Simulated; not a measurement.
# ZrTi2N3: properties of a relaxed candidate

This session takes a relaxed cell of ZrTi2N3 and sets out to see whether it has a gap, which orbitals make up the states near it and how charge is shared, tighten the relaxation and compute its phonons.

Computed with an electronic-structure code (DFT PBE, scalar-relativistic, plane waves, PAW, unless a step's input says otherwise).

1 further run of the same task is left out (it didn't finish).

## 1. The starting structure

It takes space group P-3m1 (No. 164, trigonal). The conventional cell has a = 3.092 Å, b = 3.092 Å, c = 7.563 Å, α = 90.00°, β = 90.00°, γ = 120.00°. Zr (site symmetry -3m) is surrounded by 6 N at 2.26 Å. Ti (site symmetry 3m) is surrounded by 6 N at 2.15 Å. N (site symmetry 3m) has 3 Ti at 2.15 Å and 3 Zr at 2.26 Å as nearest neighbours. N (site symmetry -3m) has 6 Ti at 2.15 Å as nearest neighbours.

As a file:

```cif
data_structure
_symmetry_space_group_name_H-M 'P-3m1'
_symmetry_Int_Tables_number 164
_cell_length_a 3.0916
_cell_length_b 3.0916
_cell_length_c 7.5635
_cell_angle_alpha 90.000
_cell_angle_beta 90.000
_cell_angle_gamma 120.000
_cell_volume 62.61
loop_
_atom_site_label
_atom_site_type_symbol
_atom_site_symmetry_multiplicity
_atom_site_Wyckoff_symbol
_atom_site_fract_x
_atom_site_fract_y
_atom_site_fract_z
_atom_site_occupancy
Zr1 Zr 1 a 0.00000 0.00000 0.00000 1
Ti1 Ti 2 d 0.33333 0.66667 0.65861 1
N1 N 2 d 0.66667 0.33333 0.81716 1
N2 N 1 b 0.00000 0.00000 0.50000 1
```

The cell was relaxed beforehand at this level, from a generated guess; it is a trial structure. At a tolerance of 0.05 Å it has space group P-3m1 (No. 164); it has 10.43 Å³/atom, an uncorrected energy of -1.68 eV/atom over the elements.

## 2. Bands, states and charges

input.yaml reads:

```yaml
crystal:
  lattice:
    - [3.0915952224, 0.0, 0.0]
    - [-1.5457976112, 2.6774000008, 0.0]
    - [0.0, 0.0, 7.5634756612]
  atoms:
    - { symbol: Zr, position: [0.0, 0.0, 0.0] }
    - { symbol: Ti, position: [0.3333333333, 0.6666666667, 0.6586124029] }
    - { symbol: Ti, position: [0.6666666667, 0.3333333333, 0.3413875971] }
    - { symbol: "N", position: [0.6666666667, 0.3333333333, 0.8171616375] }
    - { symbol: "N", position: [0.0, 0.0, 0.5] }
    - { symbol: "N", position: [0.3333333333, 0.6666666667, 0.1828383625] }
basis:
  ecutwfc: 420
kpoints:
  mp_grid: { grid: [12, 12, 6] }
  band_path:
    path:
      - [[0.0, 0.0, 0.0], [0.5, 0.0, 0.0], [0.33333333, 0.33333333, 0.0], [0.0, 0.0, 0.0], [0.0, 0.0, 0.5], [0.5, 0.0, 0.5], [0.33333333, 0.33333333, 0.5], [0.0, 0.0, 0.5]]
      - [[0.5, 0.0, 0.5], [0.5, 0.0, 0.0]]
      - [[0.33333333, 0.33333333, 0.5], [0.33333333, 0.33333333, 0.0]]
    npoints: 14
hamiltonian:
  xc: pbe
scf:
  occupations: { method: gaussian, width: 0.1 }
  n_extra_bands: 15
output:
  forces: true
  stress: true
  eigenvalues: true
  populations: true
  dos: { projected: true, de: 0.02, nscf_kmesh: { grid: [15, 15, 8] } }
  bader: true
  write_density: true
  write_potential: true
  elf: true
  volumetric_format: npy
```

Command:

```
$ dft run input.yaml --threads 1 --pin off --max-ram 2560MiB --backend cpu --events-out ev --progress --plain --runs-dir out
```

Output:

```text
Warning: RAYON_NUM_THREADS=1 ignored (pool sized by the plan → 1); use --threads N
scf.n_extra_bands = 15 over 26 filled bands (N_el = 51.0): the run solves 41 bands
Engine: dft, x86_64-unknown-linux-gnu
Pseudopotentials: kind: paw
Pseudopotential: Zr, paw, valence charge 12, recommended cutoff 420 eV (normal), Zr.paw
Pseudopotential: Ti, paw, valence charge 12, recommended cutoff 420 eV (normal), Ti.paw
Pseudopotential: N, paw, valence charge 5, recommended cutoff 420 eV (normal), N.paw
Functional definition: PBE
  parameter kappa = 0.804
  parameter beta = 0.06672455060314922
  exchange = pbe_x(kappa = kappa, mu = beta*pi^2/3)
  correlation = pbe_c(beta = beta)
Crystal: 6 atoms, lattice volume = 62.606 Å³
Basis set: ecut = 420 eV, 1213 PW (Γ), exchange–correlation on 48×48×108 points (8 copies of the dense FFT grid, shifted against one another)
Bands: 41, of which v1, the nominal top of the filled ones, is band 26 counted from 1 (25 counted from 0)
Symmetry: 12 space group operations
Space group: P-3m1 (ITA 164), of the structure as read, at distance tolerance 4.0e-5 Å
k-points: 100 of 864
Non-local potential: Zr, projectors of the file, l = 0: 3, l = 1: 2, l = 2: 2, l = 3: 2
Non-local potential: Ti, projectors of the file, l = 0: 3, l = 1: 2, l = 2: 3, l = 3: 1
Non-local potential: N, projectors of the file, l = 0: 2, l = 1: 2, l = 2: 1
PAW form: soft (Blöchl's): semilocal exchange-correlation on the pseudo side does not see the compensation charge
PAW one-centre angular grid: Zr, 590 points (default); XC on 64 Gauss nodes
PAW one-centre angular grid: Ti, 590 points (default); XC on 64 Gauss nodes
PAW one-centre angular grid: N, 110 points (default); XC on 64 Gauss nodes
Initial density: superposition of atomic densities (neutral atoms: chi_scale 0, normalization atom), corrected by the library's trained network
Initial wavefunctions: pseudopotential atomic-orbital guess
Functional: x = pbe(κ = 0.804, μ = 0.2195149727645171), c = pbe(β = 0.06672455060314922)
SCF iter   1: F=—  HF=-10345.269620 eV  |F-HF|=—  |Δ(HF+E_count)|=         —  Δρ=3.04e-3  dr2=2.79e-2  ethr=1.77e-3  ⟨swp⟩=5.2  Hψ=16705  notcnv=0  defer=83
preconditioner: auto → Kerker (q_TF=auto, 2.637 Å⁻¹)  [metal: Δε(μ)=0.020 eV  Ē_g=10.515 eV  σ=0.100 eV  W_gap=0.11  n_scr=24 (ndim 8)  ℏωp=24.4 eV  f_vac=0.000  D(μ)=2.35/eV (n_scr^D=24)]
SCF iter   2: F=—  HF=-10345.267657 eV  |F-HF|=—  |Δ(HF+E_count)|=   1.96e-3  Δρ=1.81e-3  dr2=1.35e-2  ethr=5.48e-5  ⟨swp⟩=1.0  Hψ=4900  notcnv=0  defer=88
SCF iter   3: F=—  HF=-10345.266530 eV  |F-HF|=—  |Δ(HF+E_count)|=   1.13e-3  Δρ=3.78e-4  dr2=3.97e-4  ethr=2.64e-5  ⟨swp⟩=1.2  Hψ=3354  notcnv=0  defer=88
SCF iter   4: F=—  HF=-10345.266468 eV  |F-HF|=—  |Δ(HF+E_count)|=   6.14e-5  Δρ=1.51e-4  dr2=3.90e-5  ethr=7.78e-7  ⟨swp⟩=1.8  Hψ=3607  notcnv=0  defer=88
SCF iter   5: F=—  HF=-10345.266520 eV  |F-HF|=—  |Δ(HF+E_count)|=   5.21e-5  Δρ=4.10e-5  dr2=1.56e-6  ethr=7.64e-8  ⟨swp⟩=2.0  Hψ=4165  notcnv=0  defer=88
SCF iter   6: F=-10345.266520 eV  HF=-10345.266520 eV  |F-HF|=3.18e-8  |Δ(HF+E_count)|=   2.87e-7  Δρ=8.94e-6  dr2=6.62e-8  ethr=1.96e-10  ⟨swp⟩=10.8  Hψ=25038  notcnv=0
SCF 1 converged in 6 iterations: F = -10345.266520 eV  dr2 = 6.62e-8
NSCF: frozen V_eff on 129 k-points
NSCF: frozen V_eff on 192 k-points
SCF converged after 6 iterations
Free energy (F): -10345.266520 eV
Harris-Foulkes:  -10345.266520 eV  (|F-HF|=3.18e-8)
Internal energy: -10345.254869 eV  (E = F + TS)
E sigma→0 (E₀):  -10345.260695 eV
Entropy (-TS):   -0.011651 eV (-1.942 meV/atom)
Fermi energy:    17.176320 eV
--- Per-component energies (eV) ---
  E_band       = -213.829149
  E_kinetic    = 1279.560818
  E_local      = -2262.001924  (includes V_loc(G=0)·N_el)
  E_nonlocal   = 225.793428
  E_hartree    = 845.646006
  E_xc         = -543.695852
  E_vxc        = -673.397759  (∫ρ·V_xc dr)
  E_paw        = -5428.158922  (= ΣΔE_a)
  E_vpaw       = -475.079888  (= ΣTr[D̂ρ^β])
  E_aug_tail   = 0.000499  (compensation charges beyond the density's cutoff)
  E_ewald      = -4462.398921
  E_smearing   = -0.011651  (= −TS)
  E_closure    = -0.000000  (closes the sum)
  Σ components = -10345.266520   (vs F -10345.266520, Δ=0.00e0)
--- Forces (eV/Å), atoms counted from 1 ---
  atom   1  Zr     0.00000000    -0.00000000     0.00000000
  atom   2  Ti     0.00000000     0.00000000     0.00318962
  atom   3  Ti    -0.00000000    -0.00000000    -0.00318962
  atom   4  N     -0.00000000     0.00000000     0.00098426
  atom   5  N     -0.00000000     0.00000000     0.00000000
  atom   6  N      0.00000000     0.00000000    -0.00098426
  max |Σ_I F_I| component: 2.89e-19 eV/Å
--- Stress (GPa, compression-positive) ---
        0.037492       0.000000       0.000000
        0.000000       0.037492       0.000000
        0.000000       0.000000      -0.007805
  P = ⅓ Tr σ = 0.0224 GPa (0.224 kbar)
--- Band table (eV; the first three rows and the last of 100) ---
  k-point 0: bands = ["-40.6677", "-40.6190", "-32.2095", "-17.1232", "-16.8316", "-16.7695", "-16.7695", "-16.7365", "-16.7365", "-10.5695", "-9.7858", "-9.7858", "0.4565", "2.1331", "2.2377", "10.5314", "10.5466", "12.1618", "12.1618", "12.3021", "12.3021", "14.9714", "14.9714", "15.0341", "16.6354", "16.6354", "16.6367", "17.9727", "17.9727", "18.2091", "18.2091", "18.3704", "18.5593", "19.1194", "19.1194", "21.5341", "21.7233", "21.7233", "22.8968", "22.8968", "23.7850"]
  k-point 1: bands = ["-40.6677", "-40.6191", "-32.2095", "-17.1254", "-16.8292", "-16.7695", "-16.7695", "-16.7365", "-16.7365", "-10.5702", "-9.7858", "-9.7858", "0.5191", "1.7701", "2.5530", "9.9304", "11.2979", "11.9425", "11.9425", "12.6235", "12.6235", "14.6974", "14.7408", "14.7408", "16.7163", "16.7163", "16.7976", "17.9865", "17.9865", "18.0169", "18.2698", "18.2698", "18.9709", "19.2433", "19.2433", "21.3565", "21.3565", "21.6966", "23.1429", "23.1429", "23.4378"]
  k-point 2: bands = ["-40.6677", "-40.6191", "-32.2095", "-17.1296", "-16.8244", "-16.7695", "-16.7695", "-16.7365", "-16.7365", "-10.5716", "-9.7858", "-9.7858", "0.6999", "1.3648", "2.8081", "9.5296", "11.7742", "11.7742", "12.1547", "13.0928", "13.0928", "13.9560", "14.2334", "14.2334", "16.8874", "16.8874", "17.0787", "17.6589", "17.7023", "17.7023", "18.8202", "18.8202", "19.4221", "19.4221", "19.4312", "20.6813", "20.6813", "22.1018", "22.9402", "23.4730", "23.4730"]
  k-point 99: bands = ["-40.5933", "-40.5933", "-32.0262", "-17.0652", "-17.0484", "-17.0484", "-16.9381", "-16.8391", "-16.8391", "-10.6554", "-10.6554", "-10.1994", "2.2325", "2.2340", "2.2340", "10.8454", "10.9233", "10.9233", "11.6757", "11.6757", "12.1401", "12.4538", "12.4538", "12.5044", "17.9825", "17.9825", "18.0129", "18.2192", "18.2192", "19.0390", "19.9099", "19.9099", "20.3565", "20.6197", "20.9812", "20.9812", "21.3642", "23.5437", "23.5437", "26.9557", "27.9245"]
--- Löwdin populations: 6 sites ---
  site symbol       q [e]
     0     Zr     11.2881
     1     Ti     11.1183
     2     Ti     11.1183
     3      N      5.7417
     4      N      5.8009
     5      N      5.7417
  spilling = 0.003743 (of n_electrons = 51.000000)
--- Bader charges: 6 sites ---
  site symbol  charge [e]  shift [e]
     0     Zr      1.8673     0.0009
     1     Ti      1.7507     0.0001
     2     Ti      1.7507     0.0001
     3      N     -1.8071     0.0005
     4      N     -1.7543     0.0002
     5      N     -1.8071     0.0005
  estimated error of the sums over rays = 5.5e-4 e
```

It took 87 s on 1 thread of Intel Xeon Platinum 8375C at 2.90GHz (Ice Lake), shared host; peak memory 0.63 GiB.

Site by site:

| atom | Löwdin electrons | Bader charge (e) | Bader volume (Å³) |
| --- | --- | --- | --- |
| Zr1 | 11.29 | +1.87 | 11.3 |
| Ti2 | 11.12 | +1.75 | 8.2 |
| Ti3 | 11.12 | +1.75 | 8.2 |
| N4 | 5.74 | -1.81 | 11.6 |
| N5 | 5.80 | -1.75 | 11.7 |
| N6 | 5.74 | -1.81 | 11.6 |

The Löwdin counts miss 0.19 of the 51 electrons, which the atomic orbitals do not span, so they are no charges.

From bands.tsv, the levels nearest the Fermi level at the path's corners, in eV from the Fermi level:

```
point  band 23  band 24  band 25  band 26  band 27  band 28  band 29  band 30
    Γ    -2.21    -2.14    -0.54    -0.54    -0.54     0.80     0.80     1.03
    M    -3.19    -3.17    -3.10     0.66     0.68     1.56     1.78     1.92
    K    -4.87    -4.44     0.33     0.33     0.67     1.72     1.72     2.13
    Γ    -2.21    -2.14    -0.54    -0.54    -0.54     0.80     0.80     1.03
    A    -3.43    -3.43    -0.17    -0.17     0.18     0.19     0.35     0.35
    L    -4.02    -3.81    -1.47    -1.34     1.54     1.71     1.94     2.12
    H    -4.72    -4.67     0.81     0.81     0.84     1.04     1.04     1.86
    A    -3.43    -3.43    -0.17    -0.17     0.18     0.19     0.35     0.35
    L    -4.02    -3.81    -1.47    -1.34     1.54     1.71     1.94     2.12
    M    -3.19    -3.17    -3.10     0.66     0.68     1.56     1.78     1.92
    H    -4.72    -4.67     0.81     0.81     0.84     1.04     1.04     1.86
    K    -4.87    -4.44     0.33     0.33     0.67     1.72     1.72     2.13
```

States per cell in windows of 1 eV, from dos.tsv and pdos.tsv (zero at the Fermi level):

```
from  to  total  Zr 4d  Ti 3d  N 2p
  -7  -6   3.24   0.35   0.46  1.97
  -6  -5   5.39   0.58   0.96  3.53
  -5  -4   6.22   0.61   1.37  4.02
  -4  -3   2.24   0.19   0.38  1.61
  -3  -2   0.42   0.07   0.12  0.23
  -2  -1   0.87   0.22   0.42  0.21
  -1   0   1.89   0.38   1.15  0.31
   0   1   3.11   0.53   2.07  0.42
   1   2   6.70   0.78   5.10  0.66
   2   3   5.13   1.14   3.13  0.67
   3   4   4.90   1.17   2.40  0.75
   4   5   3.22   1.07   1.20  0.66
   5   6   1.87   0.81   0.15  0.35
```

Below -7 eV lie 31 or so more states.

Density in a lattice plane of the grid's cell (edges 3.09 and 7.56 Å, at 0.000 of the third edge), which holds Zr and N.

Values in e/Å³, 12 rows by 6 columns:
```
2.88 1.44 0.34 0.29 0.34 1.44
0.21 0.22 0.38 0.57 0.38 0.22
0.11 0.15 0.32 0.50 0.32 0.15
0.21 0.20 0.31 0.57 0.31 0.20
1.49 0.79 0.31 0.28 0.31 0.80
3.51 2.16 0.41 0.19 0.41 2.16
1.49 0.80 0.31 0.28 0.31 0.79
0.21 0.20 0.31 0.57 0.31 0.20
0.11 0.15 0.32 0.50 0.32 0.15
0.21 0.22 0.38 0.57 0.38 0.22
2.88 1.44 0.34 0.29 0.34 1.44
2.65 3.57 0.56 0.19 0.56 3.57
```
Columns run along the first of these edges and rows up along the second, over one cell in 6 and 12 even steps from the bottom left corner. Atoms in the plane (fractional): Zr at (0.00, 0.00), N at (0.00, 0.50).

ELF in the same plane.

Ten even steps from '0' (0.00) to '9' (0.80):
```
7993121399
9741464147
2114787411
1135787531
1123333321
2111111111
5421121124
9962111269
7996212699
0598424895
7996212699
9962111269
5421121124
2111111111
1123333321
1135787531
2114787411
9741464147
7993121399
0595111595
```
Columns run along the first of these edges and rows up along the second, over one cell in 10 and 20 even steps from the bottom left corner. Atoms in the plane (fractional): Zr at (0.00, 0.00), N at (0.00, 0.50).

Both are smooth fields of the valence electrons: close to the nuclei they are not physical.

Outside the cores ELF peaks at 0.82 in the shell around N, 0.7 Å from N.

## 3. Variant: hubbard.sites [{species: Ti, l: d, u_eff: 1.0}], hubbard.double_counting fll, chi_scale 0.0

input.yaml reads:

```yaml
crystal:
  lattice:
    - [3.0915952224, 0.0, 0.0]
    - [-1.5457976112, 2.6774000008, 0.0]
    - [0.0, 0.0, 7.5634756612]
  atoms:
    - { symbol: Zr, position: [0.0, 0.0, 0.0] }
    - { symbol: Ti, position: [0.3333333333, 0.6666666667, 0.6586124029] }
    - { symbol: Ti, position: [0.6666666667, 0.3333333333, 0.3413875971] }
    - { symbol: "N", position: [0.6666666667, 0.3333333333, 0.8171616375] }
    - { symbol: "N", position: [0.0, 0.0, 0.5] }
    - { symbol: "N", position: [0.3333333333, 0.6666666667, 0.1828383625] }
basis:
  ecutwfc: 420
kpoints:
  mp_grid: { grid: [12, 12, 6] }
hamiltonian:
  xc: pbe
  hubbard: { sites: [{ species: Ti, l: d, u_eff: 1.0 }], double_counting: fll }
scf:
  occupations: { method: gaussian, width: 0.1 }
  initial_density: { chi_scale: 0.0 }
output:
  forces: true
  eigenvalues: true
  stress: true
```

Command:

```
$ dft run input.yaml --threads 1 --pin off --max-ram 2560MiB --backend cpu --events-out ev --progress --plain --runs-dir out
```

Output (excerpt; [...] marks lines left out):

```text
Warning: RAYON_NUM_THREADS=1 ignored (pool sized by the plan → 1); use --threads N
Zr: projections on atomic orbitals take those of the free atom [Ar 3d10] 4s2 4p6 4d2 5s2, of charge +0.00 (hamiltonian.pseudopotentials.projection_atoms); the dataset's partial waves leave at most 4.4e-6 of an orbital's norm unspanned inside its sphere
Ti: projections on atomic orbitals take those of the free atom [Ne] 3s2 3p6 3d2 4s2, of charge +0.00 (hamiltonian.pseudopotentials.projection_atoms); the dataset's partial waves leave at most 4.1e-7 of an orbital's norm unspanned inside its sphere
N: projections on atomic orbitals take those of the free atom [He] 2s2 2p3, of charge +0.00 (hamiltonian.pseudopotentials.projection_atoms); the dataset's partial waves leave at most 9.3e-9 of an orbital's norm unspanned inside its sphere
[...]
[... 1 set-up line as earlier in the session ...]
[...]
SCF iter  10: F=-10343.290672 eV  HF=-10343.290672 eV  |F-HF|=4.18e-8  |Δ(HF+E_count)|=   6.05e-9  Δρ=5.97e-6  dr2=4.84e-8  ethr=1.96e-10  ⟨swp⟩=10.0  Hψ=13400  notcnv=0
[...]
SCF converged after 10 iterations
Free energy (F): -10343.290672 eV
[...]
E sigma→0 (E₀):  -10343.284729 eV
Entropy (-TS):   -0.011885 eV (-1.981 meV/atom)
Fermi energy:    17.268008 eV
[...]
--- Forces (eV/Å), atoms counted from 1 ---
  atom   1  Zr    -0.00000000    -0.00000000     0.00000000
  atom   2  Ti     0.00000000     0.00000000     0.07888788
  atom   3  Ti    -0.00000000    -0.00000000    -0.07888788
  atom   4  N     -0.00000000     0.00000000    -0.03479645
  atom   5  N      0.00000000     0.00000000     0.00000000
  atom   6  N      0.00000000    -0.00000000     0.03479645
[...]
--- Stress (GPa, compression-positive) ---
        0.750167       0.000000       0.000000
        0.000000       0.750167      -0.000000
        0.000000       0.000000       0.902507
  P = ⅓ Tr σ = 0.8009 GPa (8.009 kbar)
--- Band table (eV; the first three rows and the last of 100) ---
[...]
Occupation matrices written to <dir>
```

It took 19 s on 1 thread of Intel Xeon Platinum 8375C at 2.90GHz (Ice Lake), shared host; peak memory 0.68 GiB.

| run | ending | energy change | pressure (GPa) | gap (eV) | force (eV/Å) | cycles | time |
| --- | --- | --- | --- | --- | --- | --- | --- |
| step 2 | converged | 0 | 0.0 | 0.00 | 0.00 | 6 | 87 s |
| variant | converged | +329.3 meV/atom (U changed: no physical gain or loss) | 0.8 | 0.00 | 0.08 | 10 | 19 s |

Changing the Hubbard U and start moves the energy by +329.3 meV/atom, and the pressure goes from 0.0 to 0.8 GPa and the largest force goes from 0.00 to 0.08 eV/Å. The U term adds an energy of its own, so the shift says nothing about which run is better.

## 4. Relaxing to 0.001 eV/Å, on the response runs' mesh and smearing

input.yaml reads:

```yaml
crystal:
  lattice:
    - [3.0915952224, 0.0, 0.0]
    - [-1.5457976112, 2.6774000008, 0.0]
    - [0.0, 0.0, 7.5634756612]
  atoms:
    - { symbol: Zr, position: [0.0, 0.0, 0.0] }
    - { symbol: Ti, position: [0.3333333333, 0.6666666667, 0.6586124029] }
    - { symbol: Ti, position: [0.6666666667, 0.3333333333, 0.3413875971] }
    - { symbol: "N", position: [0.6666666667, 0.3333333333, 0.8171616375] }
    - { symbol: "N", position: [0.0, 0.0, 0.5] }
    - { symbol: "N", position: [0.3333333333, 0.6666666667, 0.1828383625] }
basis:
  ecutwfc: 420
kpoints:
  mp_grid: { grid: [12, 12, 6] }
hamiltonian:
  xc: pbe
scf:
  occupations: { method: fermi_dirac, width: 0.15 }
output:
  forces: true
  stress: true
  eigenvalues: true
relax:
  adjacent_minimum: "off"
  f_tol: 0.001
  max_steps: 60
  cell: { stress_tol: 0.01 }
```

Command:

```
$ dft run input.yaml --threads 1 --pin off --max-ram 2560MiB --backend cpu --events-out ev --progress --plain --runs-dir out
```

Output (excerpt; [...] marks lines left out):

```text
Warning: RAYON_NUM_THREADS=1 ignored (pool sized by the plan → 1); use --threads N
band count auto-derived: 33 (N_el = 51.0; filled up to band 26; 32 by the electrons, moments and atoms)
[...]
[... 5 set-up lines as earlier in the session ...]
[...]
Crystal: 6 atoms, lattice volume = 62.606 Å³
Basis set: ecut = 420 eV, 1213 PW (Γ), exchange–correlation on 48×48×108 points (8 copies of the dense FFT grid, shifted against one another)
Bands: 33, of which v1, the nominal top of the filled ones, is band 26 counted from 1 (25 counted from 0)
[... 1 set-up line as earlier in the session ...]
[...]
--- Band table (eV; the first three rows and the last of 100) ---
[...]
--- Relaxed structure (7 steps of the walk, 7 accepted, 2 SCFs on fresh bases) ---
  F+E_penalty+E_count = -10345.34756857 eV   max|allowed force component| = 9.507e-6 eV/Å   (the final SCF, on the basis selected at the relaxed cell)
  cell:  # Å, volume = 62.6845 Å³
    - [3.0935608392794407, 4.798446510583888e-33, 1.4065668863089728e-19]
    - [-1.5467804196397203, 2.6791022749687046, -7.032834431545234e-20]
    - [3.4411149083816144e-19, -1.241178526828318e-32, 7.563316071867102]
  atoms:
    - { symbol: Zr, position: [-2.3398525451441253e-35, 3.3796572379661904e-36, -4.778236096081997e-21] }
    - { symbol: Ti, position: [0.3333333333333333, 0.6666666666666666, 0.6588248440414893] }
    - { symbol: Ti, position: [0.6666666666666666, 0.3333333333333333, 0.3411751559585106] }
    - { symbol: N, position: [0.6666666666666666, 0.3333333333333333, 0.8172112821974685] }
    - { symbol: N, position: [3.611118645726067e-35, 4.456776634824077e-36, 0.5000000000000001] }
    - { symbol: N, position: [0.3333333333333333, 0.6666666666666666, 0.18278871780253172] }
```

Wall time 92 s (1 thread of Intel Xeon Platinum 8375C at 2.90GHz (Ice Lake), shared host); peak memory 0.54 GiB.

Step by step:

```csv
step,E - E(step 1) (eV/cell),largest force component (eV/Å),pressure (GPa),volume (Å³)
1,0.0000,0.0285,0.32,62.61
2,0.0001,0.0044,0.01,62.68
3,0.0001,0.0035,-0.01,62.69
4,0.0001,0.0020,0.00,62.68
5,0.0001,0.0012,-0.02,62.69
6,0.0001,0.0000,0.00,62.68
7,-0.0001,0.0000,0.01,62.68
8,-0.0001,0.0000,0.00,62.68
9,-0.0001,0.0000,0.00,62.68
```

Step 1 is the start. Steps 7, 9 each repeat the geometry before them on a plane-wave basis chosen anew, so the energy can jump there without any move.

|  | before | after | change |
| --- | --- | --- | --- |
| a (Å) | 3.092 | 3.094 | +0.1 % |
| b (Å) | 3.092 | 3.094 | +0.1 % |
| c (Å) | 7.563 | 7.563 | 0.0 % |
| volume (Å³/atom) | 10.43 | 10.45 | +0.1 % |
| shortest distance (Å) | 2.150 | 2.151 | 0.0 % |
| space group (0.01 Å) | P-3m1 | P-3m1 | same |

The run keeps the 12 symmetry operations of the start, so it could not have lowered the symmetry.

(Part 1 of 2 ends here.)
